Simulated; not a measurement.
# CaZn2Sb2: the cost of one run

Program: an electronic-structure code. PAW datasets, plane waves. (Simulation; spin polarisation is off.)

## 1. The structure to begin with

The unstrained cell was relaxed with r2SCAN; in each strained cell the atoms were relaxed again with r2SCAN. Names of k-points are those of the unstrained zone, where strain can split equivalent points. First state: no strain.

Space group P-3m1 (No. 164), trigonal; a = 4.441 Å, c = 7.460 Å in the conventional setting, 25.48 Å³ an atom. Ca has 6 Sb at 3.21 Å; Zn has 4 Sb at 2.69–2.79 Å; Sb has 4 Zn at 2.69–2.79 Å and 3 Ca at 3.21 Å.

The structure in full:

```
CELL_PARAMETERS angstrom
4.44101 0.00000 0.00000
-2.22050 3.84602 0.00000
0.00000 0.00000 7.45970
ATOMIC_POSITIONS crystal
Ca 0.00000 0.00000 0.00000
Zn 0.33333 0.66667 0.63209
Zn 0.66667 0.33333 0.36791
Sb 0.33333 0.66667 0.25856
Sb 0.66667 0.33333 0.74144
```

## 2. No strain: PBE

The input, input.yaml:

```yaml
crystal:
  lattice:
    - [4.4410056392, 0.0, 0.0]
    - [-2.2205028196, 3.8460237019, 0.0]
    - [0.0, 0.0, 7.4597039844]
  atoms:
    - { symbol: Ca, position: [0.0, 0.0, 0.0] }
    - { symbol: Zn, position: [0.3333333333, 0.6666666667, 0.632085258] }
    - { symbol: Zn, position: [0.6666666667, 0.3333333333, 0.367914742] }
    - { symbol: Sb, position: [0.3333333333, 0.6666666667, 0.2585634768] }
    - { symbol: Sb, position: [0.6666666667, 0.3333333333, 0.7414365232] }
kpoints:
  mp_grid: { grid: [6, 6, 4] }
  band_path:
    path:
      - [0.0, 0.0, 0.0]
      - [0.5, 0.0, 0.0]
      - [0.3333333333, 0.3333333333, 0.0]
      - [0.0, 0.0, 0.5]
      - [0.5, 0.0, 0.5]
      - [0.3333333333, 0.3333333333, 0.5]
      - [0.0, 0.0, 0.185221]
    npoints: 1
hamiltonian:
  xc: pbe
scf:
  occupations: { method: fermi_dirac, width: 0.02 }
  n_extra_bands: 5
output:
  forces: true
  stress: true
  eigenvalues: true
  write_density: true
  write_potential: true
  elf: true
  volumetric_format: npy
```

Run with:

```console
$ dft run input.yaml --threads 4 --pin off --max-ram 4608MiB --backend cpu --events-out ev --progress --plain --runs-dir out
```

Q: Estimate wall time and peak memory on 4 threads of Intel Xeon at 2.50GHz (Skylake/Cascade Lake), shared host.

About 7.3 s, with a peak of 0.53 GiB.
